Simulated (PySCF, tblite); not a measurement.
**C6H7ClSe: geometry, infrared bands and NMR shifts**

What infrared bands and NMR shifts should C6H7ClSe (`CCc1c[se]cc1Cl`) show?

The runs use tblite 0.8.0 and PySCF 2.14.0, with density-fitted response routines of our own; the level of theory stands in each step. All values are computed, except where a source is named. Atoms count from 0, in the outputs and in this text.

### Step 1. The starting structure

15 atoms, charge 0, multiplicity 1; geometry from: force field or distance geometry start.

Bonds of the start (Å): C0–C1 1.54, C1–C2 1.53, C2–C3 1.37, C3–Se4 1.99, Se4–C5 1.85, C5–C6 1.35, C6–Cl7 1.78, C6–C2 1.34, C0–H8 1.11, C0–H9 1.13, C0–H10 1.12, C1–H11 1.11, C1–H12 1.08, C3–H13 1.07, C5–H14 1.08.

### Step 2. Relaxing the molecule with GFN2-xTB

Job settings and geometry (Å):

```
{"job": {"kind": "relax", "xc": "GFN2-xTB", "basis": "xTB"}, "charge": 0, "multiplicity": 1}
C     -1.747600    -0.654000     0.554500
C     -1.177700     0.035900    -0.699000
C      0.250900     0.389500    -0.275100
C      0.549700     1.682900     0.073100
Se     2.472300     1.732300     0.567600
C      2.455100    -0.067600     0.151800
C      1.243400    -0.509200    -0.242500
Cl     1.004300    -2.220900    -0.688000
H     -2.652000    -1.246600     0.322700
H     -1.927100     0.116900     1.363800
H     -0.911200    -1.300600     0.925600
H     -1.108100    -0.765200    -1.462100
H     -1.737100     0.913900    -0.980000
H     -0.087300     2.544500     0.120900
H      3.367900    -0.643800     0.244900
```

Launch:

```
$ OMP_NUM_THREADS=1 python probes_run.py task.json out
```

The driver reads the jobs from task.json and runs them one after another.

The log of the run:

```text
step      E/eV     max force
  0    -655.81183    5.152
  1    -656.16414    1.544
  2    -656.24924    0.869
  3    -656.30745    0.504
  4    -656.32104    0.421
  5    -656.33893    0.272
  6    -656.34745    0.305
  7    -656.35707    0.265
  8    -656.36311    0.222
  9    -656.36765    0.164
 10    -656.37143    0.162
 11    -656.37508    0.180
 12    -656.37807    0.162
 13    -656.38049    0.110
 14    -656.38272    0.109
 15    -656.38505    0.109
 16    -656.38745    0.112
 17    -656.38972    0.115
 18    -656.39167    0.123
 19    -656.39342    0.115
 20    -656.39514    0.102
 21    -656.39685    0.111
 22    -656.39830    0.083
 23    -656.39927    0.063
 24    -656.39990    0.067
 25    -656.40051    0.075
 26    -656.40135    0.081
 27    -656.40244    0.097
 28    -656.40366    0.095
 29    -656.40497    0.097
 30    -656.40642    0.113
 31    -656.40792    0.110
 32    -656.40916    0.077
 33    -656.40988    0.051
 34    -656.41024    0.042
 35    -656.41050    0.038
 36    -656.41073    0.037
 37    -656.41092    0.030
 38    -656.41103    0.026
 39    -656.41111    0.023
 40    -656.41117    0.018
 41    -656.41124    0.021
 42    -656.41130    0.029
 43    -656.41135    0.025
 44    -656.41140    0.014
 45    -656.41144    0.013
 46    -656.41147    0.016
 47    -656.41151    0.017
 48    -656.41155    0.017
 49    -656.41159    0.016
 50    -656.41164    0.018
 51    -656.41171    0.024
 52    -656.41179    0.024
 53    -656.41186    0.025
 54    -656.41192    0.022
 55    -656.41196    0.016
 56    -656.41201    0.017
 57    -656.41204    0.014
 58    -656.41206    0.011
 59    -656.41208    0.009
```

Along the way: (not every step is listed)

```csv
step,energy from step 0 (eV),largest force (eV/Å)
0,0.0000,5.1516
1,-0.3523,1.5436
2,-0.4374,0.8688
3,-0.4956,0.5042
4,-0.5092,0.4211
5,-0.5271,0.2717
6,-0.5356,0.3050
7,-0.5452,0.2648
8,-0.5513,0.2223
12,-0.5662,0.1622
16,-0.5756,0.1116
20,-0.5833,0.1024
24,-0.5881,0.0674
28,-0.5918,0.0955
32,-0.5973,0.0773
36,-0.5989,0.0369
40,-0.5993,0.0183
44,-0.5996,0.0142
48,-0.5997,0.0166
52,-0.6000,0.0235
54,-0.6001,0.0220
55,-0.6001,0.0164
56,-0.6002,0.0171
57,-0.6002,0.0142
58,-0.6002,0.0112
59,-0.6002,0.0091
```

Distances of close pairs at the start and the end, largest changes first:

```csv
bond,before (Å),after (Å),change (Å)
C3–Se4,1.986,1.854,-0.132
C2–C6,1.339,1.427,+0.088
C6–Cl7,1.785,1.722,-0.063
C0–H9,1.132,1.088,-0.044
C1–C2,1.532,1.496,-0.036
C0–H10,1.120,1.087,-0.033
C0–H8,1.106,1.087,-0.019
C1–H11,1.109,1.092,-0.017
```

The final coordinates are the input of the step that follows.

### Step 3. Infrared spectrum with GFN2-xTB

Job settings and geometry (Å):

```
{"job": {"kind": "ir", "xc": "GFN2-xTB", "basis": "xTB"}, "charge": 0, "multiplicity": 1}
C     -1.833443    -0.664193     0.577304
C     -1.139890    -0.028172    -0.629060
C      0.254784     0.387230    -0.282084
C      0.616994     1.647337     0.074170
Se     2.416809     1.798811     0.490720
C      2.549535    -0.007941     0.120040
C      1.350119    -0.526902    -0.247533
Cl     1.161993    -2.186961    -0.664861
H     -2.843838    -0.965623     0.312059
H     -1.884436     0.042918     1.402502
H     -1.286090    -1.542925     0.909008
H     -1.105556    -0.751512    -1.446467
H     -1.707295     0.842944    -0.960730
H     -0.033701     2.501848     0.122523
H      3.479600    -0.538868     0.200498
```

The log of the run:

```text
mode    cm-1     km/mol
  1      62.9      0.17
  2     123.4      0.17
  3     179.1      0.15
  4     186.5      0.16
  5     230.0      0.13
  6     298.9      0.70
  7     306.2      0.35
  8     359.3      0.78
  9     414.6      0.51
 10     486.1      1.51
 11     626.3      0.29
 12     683.1      3.38
 13     718.9      3.17
 14     731.6      8.13
 15     736.7     21.11
 16     758.5     23.49
 17     824.2     14.30
 18     956.7     15.29
 19    1028.8     22.64
 20    1062.9      0.46
 21    1080.4      9.62
 22    1113.3     15.06
 23    1127.7      3.02
 24    1235.1      2.86
 25    1313.6      0.12
 26    1358.2     16.16
 27    1408.3      4.91
 28    1443.1     19.66
 29    1472.6      4.31
 30    1496.6      2.68
 31    1500.8      1.86
 32    1546.9      9.10
 33    2977.4     20.38
 34    2989.6     23.94
 35    3034.9     31.63
 36    3039.1     43.33
 37    3046.5     25.36
 38    3117.6      7.39
 39    3131.5      6.35
```

Which atoms move in the most intense modes:

```csv
cm⁻¹,km/mol,atoms
737,21.1,"H13 68 %, H14 16 %, C3 10 %"
758,23.5,"C3 47 %, C5 26 %"
1029,22.6,"H14 23 %, H8 16 %, C0 13 %, C6 13 %"
2977,20.4,H11 83 %
2990,23.9,H12 85 %
3035,31.6,H9 87 %
3039,43.3,H8 88 %
3046,25.4,H10 89 %
```

### Step 4. NMR shieldings: PBE0/pcSseg-1

The job, as its differences from that of step 3:

```diff
@@ -1,2 +1,2 @@
-{"job": {"kind": "ir", "xc": "GFN2-xTB", "basis": "xTB"}, "charge": 0, "multiplicity": 1}
+{"job": {"kind": "nmr", "xc": "PBE0", "basis": "pcSseg-1"}, "charge": 0, "multiplicity": 1}
 C     -1.833443    -0.664193     0.577304
```

Method: GIAO PBE0/pcSseg-1 NMR shielding, non-relativistic, gas phase.

The log of the run:

```text
coarse grid: 62032 points
cycle   1  E = -3093.5194773701  dE =  2.911e-01  |g| = 7.764e-01  |ddm| = 4.017e+00
cycle   2  E = -3093.4995927893  dE =  1.988e-02  |g| = 6.622e-01  |ddm| = 8.961e-01
cycle   3  E = -3093.5607709906  dE = -6.118e-02  |g| = 1.848e-01  |ddm| = 7.147e-01
cycle   4  E = -3093.5683747824  dE = -7.604e-03  |g| = 7.471e-02  |ddm| = 2.920e-01
cycle   5  E = -3093.5698442234  dE = -1.469e-03  |g| = 1.607e-02  |ddm| = 9.424e-02
cycle   6  E = -3093.5699037727  dE = -5.955e-05  |g| = 3.684e-03  |ddm| = 1.596e-02
cycle   7  E = -3093.5699066491  dE = -2.876e-06  |g| = 1.359e-03  |ddm| = 4.723e-03
final grid: 129672 points
cycle   8  E = -3093.5698699985  dE =  4.517e-07  |g| = 1.956e-03  |ddm| = 4.276e-03
cycle   9  E = -3093.5698683892  dE =  1.609e-06  |g| = 3.165e-03  |ddm| = 5.115e-03
cycle  10  E = -3093.5698709738  dE = -2.585e-06  |g| = 3.888e-04  |ddm| = 3.228e-03
cycle  11  E = -3093.5698710105  dE = -3.671e-08  |g| = 4.621e-05  |ddm| = 4.480e-04
cycle  12  E = -3093.5698710111  dE = -5.884e-10  |g| = 1.600e-05  |ddm| = 7.255e-05
converged SCF energy = -3093.5698710111

GIAO shielding tensors (ppm)
atom      isotropic    diamagn.    paramagn.     s11        s22        s33       span
  0 C      168.128     246.074     -77.946    153.619    164.173    186.590     32.971
  1 C      158.203     242.774     -84.571    145.287    156.405    172.917     27.630
  2 C       36.919     256.739    -219.820    -47.096     19.278    138.574    185.670
  3 C       51.723     251.758    -200.034    -35.552     52.192    138.529    174.080
  4 Se    1224.939    2997.062   -1772.122    856.099   1328.591   1490.128    634.029
  5 C       50.415     253.065    -202.651    -34.245     50.239    135.249    169.494
  6 C       50.881     251.671    -200.791    -27.263     80.285     99.619    126.882
  7 Cl     761.312    1147.087    -385.775    508.849    761.880   1013.208    504.359
  8 H       30.489      27.919       2.570     26.321     26.546     38.600     12.278
  9 H       30.808      29.481       1.327     26.199     29.844     36.381     10.182
 10 H       30.185      29.403       0.783     24.450     31.810     34.296      9.846
 11 H       28.758      29.136      -0.378     24.353     28.959     32.963      8.610
 12 H       29.058      29.678      -0.620     23.732     28.627     34.816     11.084
 13 H       24.381      31.652      -7.271     20.647     24.641     27.855      7.208
 14 H       24.302      30.882      -6.581     20.194     25.269     27.442      7.247
```

Run time: 44 s. Hardware: 1 thread of Arm Neoverse V1, shared host; peak memory 0.93 GiB.

Shifts follow as δ = σ(reference) − σ, with reference shieldings (ppm) from runs at the same level and on the same kind of geometry: ¹H TMS 31.72, ¹³C TMS 186.9, ⁷⁷Se Me2Se 1758, ³⁵Cl HCl 950. The references are single molecules in the gas phase. Atoms listed in one row are averaged.

```csv
atoms,environment,σ (ppm),δ (ppm)
C2,substituted aromatic carbon,36.9,150.0
C5,aromatic CH next to the ring selenium,50.4,136.5
C6,aromatic carbon bearing chlorine,50.9,136.0
C3,aromatic CH next to the ring selenium,51.7,135.2
C1,sp3 CH2 on an aromatic ring,158.2,28.7
C0,methyl carbon,168.1,18.8
H14,hydrogen on an aromatic CH next to the ring selenium,24.30,7.42
H13,hydrogen on an aromatic CH next to the ring selenium,24.38,7.34
"H11, H12",hydrogen on an sp3 CH2 on an aromatic ring,28.91,2.81
"H8, H9, H10",hydrogen on a methyl carbon,30.49,1.22
Se4,"selenium bonded to 2 C, in a 5-membered ring",1225,533
Cl7,chlorine bonded to C,761,188
```

Charges from the same density, by scheme (e):

```csv
atoms,Mulliken,IAO,Hirshfeld,ESP fit
C0,-0.26,-0.41,-0.12,-0.14
C1,-0.10,-0.26,-0.07,0.14
C2,-0.12,-0.02,-0.02,0.05
C3,-0.23,-0.36,-0.10,-0.45
Se4,0.22,0.41,0.15,0.16
C5,-0.13,-0.36,-0.11,-0.36
C6,-0.11,-0.05,-0.01,0.02
Cl7,-0.10,-0.02,-0.01,-0.07
```

Mayer bond orders: C0–C1 1.03, C1–C2 1.07, C2–C3 1.56, C3–Se4 1.21, Se4–C5 1.20, C5–C6 1.53, C6–Cl7 1.08, C6–C2 1.14.

Ring of atoms C2, C3, Se4, C5, C6: NICS(0) -12.7, NICS(1) -10.5, NICS(1)zz -22.4 ppm (means of both faces).

Orbitals, density, ELF and potential are computed afterwards from the orbital file.

Frontier orbitals at PBE0/pcSseg-1, with the share of their density that lies nearest to each atom:

```csv
orbital,energy (eV),lies on
HOMO,-6.81,Se4 33 %; C6 22 %; Cl7 18 %
LUMO,-0.78,"C3, C5 about 21 % each; Se4 20 %; C2, C6 about 11 % each"
```

ELF in a plane through or near 6 of the atoms.

Ten even steps from ' ' (0.00) to '@' (1.00):
```
                                                        
                                                        
                                                        
            ..        ::%%@@**                          
        --++**==::    ##@@@@@@==                        
      ::**%%%%##++::::%%@@@@@@::                        
      ==##%%++::::**##--++%%==                          
      --##%%::**++==%%--::**::                          
      ..--++--::..----**%%%%++::::::::....::..          
          ..++%%%%==..--++==**==**%%++**@@@@@@==        
          --++--..**++**%%**==--####--%%@@@@@@%%        
      ..##@@@@##::%%**::**--    --**++##@@@@@@**        
      --@@@@@@@@======**++::    ::**++::==##++          
      ..%%@@@@**    --**####++    ----                  
          ::      ==%%%%##%%%%==                        
                ::**%%@@@@@@%%++..                      
                ::++######**==::                        
                  ..::::::..                            
                                                        
                                                        
```
The map spans 11.8 Å across and 10.1 Å up, centred on the molecule. Atoms in the plane (x, y in Å): C3 (-0.9, 1.5), Se4 (-2.7, 1.3), C5 (-2.5, -0.5), H8 (3.0, -0.4), H13 (-0.4, 2.5), H14 (-3.3, -1.2).

On the surface of density 0.002 e/bohr³ the electrostatic potential runs from -0.56 V near C5 to 1.19 V near H13.

### Step 5. What came out

```
                                                              quantity                                       value
                             strongest single infrared mode (GFN2-xTB)                        3039 cm⁻¹, 43 km/mol
                                          zero-point energy (GFN2-xTB)                               68.9 kcal/mol
                                ¹³C shifts against TMS (PBE0/pcSseg-1)  150.0, 136.5, 136.0, 135.2, 28.7, 18.8 ppm
¹H shifts against TMS (PBE0/pcSseg-1, means over atoms taken as alike)                  7.42, 7.34, 2.81, 1.22 ppm
                             ⁷⁷Se shifts against Me2Se (PBE0/pcSseg-1)                                     533 ppm
                               ³⁵Cl shifts against HCl (PBE0/pcSseg-1)                                     188 ppm
                                 surface potential, least and greatest                          -0.56 V and 1.19 V
```

**Reading.** Over 59 steps the energy fell by 0.600 eV; of the close pairs, C3–Se4 changed most, 1.986 to 1.854 Å. No mode is imaginary among the 39: a minimum at this level. The strongest single mode, at 3039 cm⁻¹, moves mainly H8. Unscaled tight-binding wavenumbers are off by several per cent, some by more. Its intensities can rank the bands wrongly. At PBE0/pcSseg-1: The largest span, 634 ppm, is at Se4, where the paramagnetic term is -1772 ppm. NICS(1)zz of -22 ppm above the planar ring from C2 marks a diatropic (aromatic) ring current. At PBE0/pcSseg-1, counted by nearest atom on the grid, the HOMO lies on Se4 33 %; C6 22 %, the LUMO on C3, C5 about 21 % each; Se4 20 %. Spin-orbit coupling is left out, which matters for shieldings and couplings at and beside the heavy atoms.
